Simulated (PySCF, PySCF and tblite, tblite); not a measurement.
**nido-B6H10 (CN for H, site b on B) (CH9B6N): a path driven as a shift of bonds, and NMR exchange**

How fast is a shift of bonds in nido-B6H10 (CN for H, site b on B) (CH9B6N), and when do the exchanging lines merge?

Computed with tblite 0.8.0 (tight binding) and PySCF 2.14.0 (DFT, with response routines of our own); each step states its level. Atoms count from 0 throughout.

## 1. The starting structure

17 atoms, charge 0, multiplicity 1; geometry from: force field or distance geometry start.

Bonds of the start (Å): B0–B1 1.76, B0–B4 1.87, B0–B5 1.60, B0–H13 1.35, B0–H6 1.17, B1–B3 1.86, B1–B4 1.75, B1–H13 1.29, B1–H14 1.45, B1–H7 1.18, B2–B3 1.85, B2–B4 1.76, B2–B5 1.76, B2–H15 1.46, B2–H16 1.31, B2–H8 1.17, B3–B4 1.78, B3–C9 1.52, B3–H14 1.27, B3–H15 1.24, B4–B5 1.88, B4–H11 1.17, B5–H12 1.17, B5–H16 1.34 and more.

## 2. GFN2-xTB relaxation, start minimum

What the job is given:

```
{"job": {"xc": "GFN2-xTB", "basis": "xTB", "kind": "relax"}, "charge": 0, "multiplicity": 1}
B     -0.839000    -1.603000    -0.047800
B     -1.145200    -0.128400     0.859400
B      0.977300     0.243100    -1.035500
B     -0.024500     1.195600     0.200200
B      0.535800    -0.470500     0.506300
B      0.329300    -1.386900    -1.121200
H     -1.220900    -2.596600     0.443200
H     -1.675800    -0.037000     1.909700
H      2.011900     0.620400    -1.432600
C      0.519700     2.339900     1.046400
N      0.927000     3.216000     1.663600
H      1.324200    -0.767800     1.316100
H      1.037200    -2.189900    -1.592400
H     -1.854800    -0.714700    -0.050700
H     -1.289600     1.186900     0.278500
H      0.139500     1.438000    -1.006800
H      0.241000    -0.333100    -1.946200
```

The run is started by

```console
> OMP_NUM_THREADS=1 python ens_run.py task.json out
```

The driver reads the study from task.json and runs its stages one after another.

The program printed:

```text
step      E/eV     max force
  0    -460.63570    0.421
  1    -460.63610    1.118
  2    -460.64205    0.086
  3    -460.64269    0.050
  4    -460.64318    0.040
  5    -460.64333    0.035
  6    -460.64355    0.022
  7    -460.64361    0.019
  8    -460.64364    0.015
  9    -460.64366    0.010
 10    -460.64368    0.010
 11    -460.64369    0.009
 12    -460.64370    0.006
 13    -460.64370    0.004
 14    -460.64371    0.003
 15    -460.64371    0.003
```

The energy fell by 0.008 eV, and the atoms moved 0.01 Å (root mean square).

## 3. Relaxed scan, to the middle

What the job is given:

```
{"job": {"xc": "GFN2-xTB", "basis": "xTB", "coordinate": [["d", [13, 1], 1], ["d", [13, 4], -1]], "kind": "drive"}, "charge": 0, "multiplicity": 1}
B     -0.849117    -1.598598    -0.046850
B     -1.140978    -0.131848     0.868877
B      0.971859     0.243491    -1.035694
B     -0.022596     1.190034     0.207392
B      0.536305    -0.468408     0.500254
B      0.334890    -1.386810    -1.117066
H     -1.222898    -2.598375     0.447778
H     -1.682460    -0.040098     1.905586
H      2.009673     0.621899    -1.430271
C      0.523642     2.341161     1.044394
N      0.926879     3.219361     1.667321
H      1.325267    -0.764191     1.317807
H      1.042010    -2.192780    -1.601198
H     -1.860114    -0.711965    -0.048626
H     -1.285257     1.180286     0.276042
H      0.141946     1.443496    -1.017357
H      0.243941    -0.334604    -1.948311
```

The program printed:

```text
point  coordinate     E/eV
  0     -1.018     -460.68223
  1     -0.866     -460.60500
  2     -0.685     -460.50839
  3     -0.510     -460.46529
  4     -0.327     -460.47897
  5     -0.139     -460.58157
  6      0.009     -460.63733
```

The highest point is number 3, 5.0 kcal/mol above the first.

## 4. Relaxed scan, from the middle, back

What the job is given:

```
{"job": {"xc": "GFN2-xTB", "basis": "xTB", "coordinate": [["d", [13, 1], 1], ["d", [13, 4], -1]], "kind": "drive"}, "charge": 0, "multiplicity": 1}
B     -1.044434    -1.420728     0.232959
B     -1.140771    -0.041486     1.043296
B      0.898718     0.368785    -1.035702
B     -0.005735     1.131639     0.371792
B      0.583412    -0.513144     0.462135
B      0.153202    -1.304840    -1.047464
H     -1.331660    -2.505974     0.582920
H     -1.514918     0.165742     2.139215
H      1.986840     0.638846    -1.387055
C      0.493281     2.368449     1.101922
N      0.862586     3.307225     1.654226
H      1.415776    -0.880324     1.202555
H      0.644851    -2.220974    -1.591733
H     -1.171891    -1.326410    -1.082196
H     -1.312624     1.074465     0.309591
H      0.182376     1.425501    -1.006319
H      0.269470    -0.239394    -1.961735
```

The program printed:

```text
point  coordinate     E/eV
  0     -0.113     -460.59590
  1     -0.252     -460.50997
  2     -0.433     -460.47609
  3     -0.578     -460.47444
  4     -0.752     -460.53710
  5     -0.904     -460.62873
  6     -1.034     -460.68812
  7     -1.160     -460.69427
```

The highest point is number 3, 2.8 kcal/mol above the first.

## 5. Relaxed scan, from the middle, on

job is that of step 4.

The program printed:

```text
point  coordinate     E/eV
  0      0.141     -460.63098
  1      0.267     -460.57388
  2      0.405     -460.47035
  3      0.563     -460.42413
  4      0.708     -460.35525
  5      0.851     -460.28117
  6      1.007     -460.22026
  7      1.144     -460.16712
```

The highest point is number 7, 10.7 kcal/mol above the first.

## 6. Nudged elastic band, leg 1

What the job is given:

```
{"job": {"xc": "GFN2-xTB", "basis": "xTB", "kind": "neb"}, "charge": 0, "multiplicity": 1}
B     -0.849087    -1.653491    -0.033029
B     -1.107084    -0.282673     0.947575
B      0.915371     0.279909    -1.063430
B     -0.222328     1.240954     0.230514
B      0.500336    -0.430371     0.513550
B      0.354257    -1.379291    -1.086740
H     -1.224117    -2.680293     0.399970
H     -1.718906    -0.101566     1.927388
H      1.986281     0.603693    -1.424269
C      0.520104     2.286188     1.069047
N      1.056273     3.085186     1.697054
H      1.344715    -0.606050     1.311514
H      1.115108    -2.163139    -1.524036
H     -1.839156    -0.761277    -0.033053
H     -1.354438     1.582222     0.044815
H      0.222554     1.374350    -1.019964
H      0.225638    -0.360577    -1.958703
```

The program printed:

```text
image   E - E0 / eV
  0       0.0000
  1       0.2237
  2       0.0635
  3       0.3472
  4       0.6114
  5       0.3581
  6       0.0234
```

The run did not converge, so its numbers are no properties of the molecule.

## 7. Saddle search, leg 1

What the job is given:

```
{"job": {"xc": "GFN2-xTB", "basis": "xTB", "kind": "saddle"}, "charge": 0, "multiplicity": 1}
B     -1.096536    -1.324444     0.330077
B     -1.000264     0.049448     1.215231
B      0.872271     0.318805    -1.295147
B     -0.219120     1.364353     0.171929
B      0.421596    -0.448490     0.122737
B      0.098166    -1.894939    -0.821491
H     -1.921981    -2.146896     0.291959
H     -0.935811     0.121018     2.385919
H      1.948096     0.792020    -1.326371
C      0.561618     2.289699     1.106661
N      1.152328     2.983576     1.806902
H      1.267393    -0.672025     0.917898
H      0.840627    -2.763887    -0.535431
H     -0.303814    -2.006313    -1.920277
H     -1.468709     1.110611     0.704746
H     -0.532911     1.922329    -0.826794
H      0.317051     0.305136    -2.328546
```

The program printed:

```text
step      E/eV     max force
  0    -460.16712   0.4966
  1    -460.20375   0.1105
  2    -460.20667   0.1159
  3    -460.19841   0.0806
  4    -460.18421   0.1019
  5    -460.17630   0.0889
  6    -460.16799   0.0444
  7    -460.15882   0.0550
  8    -460.15010   0.1417
  9    -460.15577   0.0466
 10    -460.15064   0.0608
 11    -460.14550   0.0455
 12    -460.13789   0.0481
 13    -460.13019   0.0457
 14    -460.11993   0.0657
 15    -460.11045   0.0900
 16    -460.10304   0.1555
 17    -460.10659   0.0495
 18    -460.10180   0.0544
 19    -460.09613   0.0538
 20    -460.08724   0.0618
 21    -460.07839   0.0543
 22    -460.06625   0.0603
 23    -460.05366   0.0625
 24    -460.04053   0.0673
 25    -460.02790   0.2397
 26    -460.03722   0.0612
 27    -460.03437   0.0640
 28    -460.03999   0.0663
 29    -460.04534   0.0690
 30    -460.05191   0.0784
 31    -460.06049   0.0504
 32    -460.07057   0.1395
 33    -460.06339   0.0392
 34    -460.06633   0.0785
 35    -460.06470   0.0272
 36    -460.06635   0.0283
 37    -460.06891   0.0315
 38    -460.07177   0.0269
 39    -460.07554   0.0277
 40    -460.07901   0.0435
 41    -460.08226   0.0227
 42    -460.08616   0.0323
 43    -460.08929   0.0470
 44    -460.09152   0.0567
 45    -460.09300   0.0631
 46    -460.09339   0.0186
 47    -460.09340   0.0017
lowest wavenumbers (cm-1): -95.7 78.3 100.8 146.7 197.4 216.9
```

Point group C1; 1 imaginary mode, 96i cm⁻¹, carried by B5, B0, H12, H6. It was not shown to link both ends.

## 8. Saddle search, leg 1

What the job is given:

```
{"job": {"xc": "GFN2-xTB", "basis": "xTB", "kind": "saddle"}, "charge": 0, "multiplicity": 1}
B     -1.087343    -1.326115     0.225843
B     -0.938238    -0.023759     1.213570
B      0.717302     0.452934    -1.193104
B     -0.081190     1.258498     0.387644
B      0.497077    -0.493334     0.266841
B      0.107553    -1.929852    -0.813380
H     -2.061945    -1.943166     0.041519
H     -1.112345    -0.056164     2.376500
H      1.793114     0.888719    -1.390334
C      0.585116     2.430215     1.109487
N      1.042147     3.382586     1.565476
H      1.389417    -0.854529     0.944292
H      0.867338    -2.791284    -0.567714
H     -0.306113    -2.000600    -1.910380
H     -1.353546     1.131488     0.712337
H     -0.155867     1.608610    -0.790716
H      0.097523     0.265754    -2.177881
```

The program printed:

```text
step      E/eV     max force
  0    -460.08752   0.1830
  1    -460.10570   0.3546
  2    -460.09666   0.1224
  3    -460.10531   0.2073
  4    -460.10112   0.1119
  5    -460.10597   0.1204
  6    -460.11021   0.1196
  7    -460.11506   0.1561
  8    -460.11903   0.1825
  9    -460.12223   0.1863
 10    -460.12492   0.2055
 11    -460.12927   0.1846
 12    -460.13283   0.2540
 13    -460.13582   0.2335
 14    -460.13434   0.3367
 15    -460.13245   0.0608
 16    -460.12874   0.2560
 17    -460.13530   0.0517
 18    -460.14116   0.0761
 19    -460.14315   0.0888
 20    -460.14674   0.0620
 21    -460.15781   0.1267
 22    -460.15041   0.0497
 23    -460.15603   0.0525
 24    -460.16187   0.0593
 25    -460.16728   0.0708
 26    -460.17177   0.0628
 27    -460.17924   0.1559
 28    -460.17462   0.0661
 29    -460.17708   0.0689
 30    -460.17987   0.0725
 31    -460.18283   0.0736
 32    -460.18624   0.0746
 33    -460.18946   0.0749
 34    -460.19254   0.0758
 35    -460.19622   0.0789
 36    -460.19921   0.0784
 37    -460.20290   0.0799
 38    -460.20636   0.0837
 39    -460.20951   0.0867
 40    -460.21297   0.0966
 41    -460.21660   0.0890
 42    -460.22167   0.0965
 43    -460.22690   0.0982
 44    -460.23206   0.1071
 45    -460.23699   0.1202
 46    -460.24259   0.1168
 47    -460.25048   0.1312
 48    -460.25845   0.1248
 49    -460.26976   0.1808
 50    -460.28195   0.2036
 51    -460.29601   0.1632
 52    -460.31400   0.2261
 53    -460.33099   0.2840
 54    -460.35243   0.2878
 55    -460.37210   0.4063
 56    -460.41069   0.3135
 57    -460.45364   0.3499
 58    -460.49096   0.3182
 59    -460.50393   0.3167
 60    -460.48394   0.6514
 61    -460.52898   0.2367
 62    -460.56337   0.2079
 63    -460.58586   0.2123
 64    -460.60138   0.2085
 65    -460.62537   0.5652
 66    -460.61623   0.1596
 67    -460.62829   0.2347
 68    -460.64124   0.1974
 69    -460.65183   0.2770
 70    -460.65737   0.2313
lowest wavenumbers (cm-1): 119.1 127.6 226.3 289.7 304.0 329.9
```

The run did not converge, so its numbers are no properties of the molecule.

Point group C1; 0 imaginary modes.

## 9. DFT refinement, start: B3LYP-D3(BJ)/def2-SVP

What the job is given:

```
{"job": {"xc": "B3LYP", "basis": "def2-SVP", "kind": "refine"}, "charge": 0, "multiplicity": 1}
B     -0.849087    -1.653491    -0.033029
B     -1.107084    -0.282673     0.947575
B      0.915371     0.279909    -1.063430
B     -0.222328     1.240954     0.230514
B      0.500336    -0.430371     0.513550
B      0.354257    -1.379291    -1.086740
H     -1.224117    -2.680293     0.399970
H     -1.718906    -0.101566     1.927388
H      1.986281     0.603693    -1.424269
C      0.520104     2.286188     1.069047
N      1.056273     3.085186     1.697054
H      1.344715    -0.606050     1.311514
H      1.115108    -2.163139    -1.524036
H     -1.839156    -0.761277    -0.033053
H     -1.354438     1.582222     0.044815
H      0.222554     1.374350    -1.019964
H      0.225638    -0.360577    -1.958703
```

The program printed:

```text
step      E/eV     max force
  0     -6726.44984   1.4813
  1     -6726.68404   0.8653
  2     -6726.81305   0.5315
  3     -6726.92134   0.5183
  4     -6727.01387   0.4539
  5     -6727.07541   0.2417
  6     -6727.08160   1.1293
  7     -6727.10021   0.3607
  8     -6727.10173   0.3094
  9     -6727.10533   0.6388
 10     -6727.10721   0.1979
 11     -6727.10879   0.0656
 12     -6727.10899   0.2626
 13     -6727.10922   0.0640
 14     -6727.10951   0.0751
 15     -6727.10967   0.0318
 16     -6727.10971   0.0350
 17     -6727.10972   0.0139
```

Wall time 7.8 min (1 thread of Arm Neoverse N1, shared host); peak memory 0.63 GiB.

Relaxing gained 0.660 eV and moved the atoms by 0.19 Å on average (rms).

**DFT refinement, saddle of leg 1: B3LYP-D3(BJ)/def2-SVP**

What the job is given:

```
{"job": {"xc": "B3LYP", "basis": "def2-SVP", "kind": "refine"}, "charge": 0, "multiplicity": 1}
B     -0.935770    -1.335769     0.091018
B     -0.846747     0.020252     1.139858
B      0.600028     0.553875    -1.272872
B     -0.107082     1.387900     0.343876
B      0.517121    -0.330075     0.205121
B      0.108313    -2.289254    -0.715891
H     -2.065425    -1.645608     0.061599
H     -1.171793    -0.070910     2.264572
H      1.638795     0.983646    -1.621623
C      0.559559     2.431981     1.236763
N      1.056455     3.217017     1.913444
H      1.492880    -0.726576     0.722615
H      0.782944    -3.085627    -0.178812
H      0.077340    -2.382703    -1.884889
H     -1.367872     1.154716     0.647502
H     -0.190335     1.813715    -0.803173
H     -0.148411     0.303422    -2.149109
```

The program printed:

```text
step      E/eV     max force
  0     -6724.86875   1.4186
  1     -6725.11173   0.7357
  2     -6725.19358   0.4641
  3     -6725.18822   0.2566
  4     -6725.18249   0.4652
  5     -6725.19320   0.1251
  6     -6725.19276   0.1032
  7     -6725.18033   0.2660
  8     -6725.19531   0.1253
  9     -6725.19913   0.1370
 10     -6725.20158   0.1250
 11     -6725.20213   0.1613
 12     -6725.20029   0.1473
 13     -6725.19350   0.1958
 14     -6725.19668   0.1121
 15     -6725.19401   0.2750
 16     -6725.19894   0.0892
 17     -6725.19954   0.1715
 18     -6725.20053   0.0669
 19     -6725.20343   0.0869
 20     -6725.20574   0.1079
 21     -6725.21030   0.1096
 22     -6725.20993   0.1063
 23     -6725.21293   0.0720
 24     -6725.21508   0.2544
```

Run time: 11 min. Hardware: 1 thread of Arm Neoverse N1, shared host; peak memory 0.62 GiB.

Why it failed: The run ended before it met its thresholds. Numbers from the part that failed are no properties of the molecule.

## 10. Shieldings, start: BHandHLYP/pcSseg-1

What the job is given:

```
{"job": {"kind": "nmr", "xc": "BHandHLYP", "basis": "pcSseg-1", "pop": false}, "charge": 0, "multiplicity": 1}
B     -0.849087    -1.653491    -0.033029
B     -1.107084    -0.282673     0.947575
B      0.915371     0.279909    -1.063430
B     -0.222328     1.240954     0.230514
B      0.500336    -0.430371     0.513550
B      0.354257    -1.379291    -1.086740
H     -1.224117    -2.680293     0.399970
H     -1.718906    -0.101566     1.927388
H      1.986281     0.603693    -1.424269
C      0.520104     2.286188     1.069047
N      1.056273     3.085186     1.697054
H      1.344715    -0.606050     1.311514
H      1.115108    -2.163139    -1.524036
H     -1.839156    -0.761277    -0.033053
H     -1.354438     1.582222     0.044815
H      0.222554     1.374350    -1.019964
H      0.225638    -0.360577    -1.958703
```

The program printed:

```text
coarse grid: 14248 points
cycle   1  E = -247.0322761445  dE =  1.801e+00  |g| = 4.740e-01  |ddm| = 3.712e+00
cycle   2  E = -247.0063976978  dE =  2.588e-02  |g| = 6.651e-01  |ddm| = 1.121e+00
cycle   3  E = -247.1075430789  dE = -1.011e-01  |g| = 9.894e-02  |ddm| = 5.669e-01
cycle   4  E = -247.1095124377  dE = -1.969e-03  |g| = 4.971e-02  |ddm| = 1.435e-01
cycle   5  E = -247.1102231319  dE = -7.107e-04  |g| = 5.939e-03  |ddm| = 6.386e-02
cycle   6  E = -247.1102339450  dE = -1.081e-05  |g| = 2.001e-03  |ddm| = 1.110e-02
cycle   7  E = -247.1102353657  dE = -1.421e-06  |g| = 6.462e-04  |ddm| = 3.234e-03
final grid: 137800 points
cycle   8  E = -247.1408426471  dE = -2.781e-05  |g| = 1.912e-03  |ddm| = 2.685e-02
cycle   9  E = -247.1408430587  dE = -4.116e-07  |g| = 1.823e-03  |ddm| = 4.436e-03
cycle  10  E = -247.1408438216  dE = -7.630e-07  |g| = 6.327e-04  |ddm| = 1.855e-03
cycle  11  E = -247.1408439003  dE = -7.864e-08  |g| = 2.587e-04  |ddm| = 5.584e-04
cycle  12  E = -247.1408439155  dE = -1.522e-08  |g| = 4.718e-05  |ddm| = 2.682e-04
cycle  13  E = -247.1408439163  dE = -7.756e-10  |g| = 9.884e-06  |ddm| = 7.186e-05
converged SCF energy = -247.1408439163

GIAO shielding tensors (ppm)
atom      isotropic    diamagn.    paramagn.     s11        s22        s33       span
  0 B       89.780     200.576    -110.796     57.248     73.982    138.110     80.863
  1 B       48.602     200.303    -151.701     -2.306     31.840    116.271    118.576
  2 B       89.253     199.536    -110.283     34.471    104.804    128.482     94.011
  3 B      129.693     196.651     -66.958    109.904    131.619    147.557     37.653
  4 B      132.732     204.455     -71.723    109.763    128.598    159.834     50.071
  5 B       65.589     200.206    -134.617      1.983     60.683    134.102    132.119
  6 H       27.320      29.794      -2.474     25.688     26.576     29.697      4.009
  7 H       25.631      29.745      -4.114     21.664     26.584     28.644      6.980
  8 H       26.787      29.917      -3.130     23.236     26.390     30.735      7.499
  9 C       59.519     261.665    -202.146    -62.167    -56.757    297.481    359.649
 10 N      -90.415     338.877    -429.291   -292.016   -256.439    277.211    569.228
 11 H       30.776      30.903      -0.126     26.523     27.320     38.486     11.963
 12 H       26.008      30.063      -4.055     23.158     26.472     28.393      5.235
 13 H       32.716      32.357       0.359     24.237     33.824     40.088     15.851
 14 H       28.738      28.994      -0.256     26.665     28.109     31.439      4.774
 15 H       33.529      31.676       1.853     28.098     35.262     37.227      9.129
 16 H       33.998      31.923       2.075     26.778     35.262     39.955     13.177
```

Run time: 34 s. Hardware: 1 thread of Arm Neoverse N1, shared host; peak memory 0.85 GiB.

In short: HOMO -9.26 eV, LUMO -1.89 eV; dipole 4.57 D.

[end of part 1 of 2]
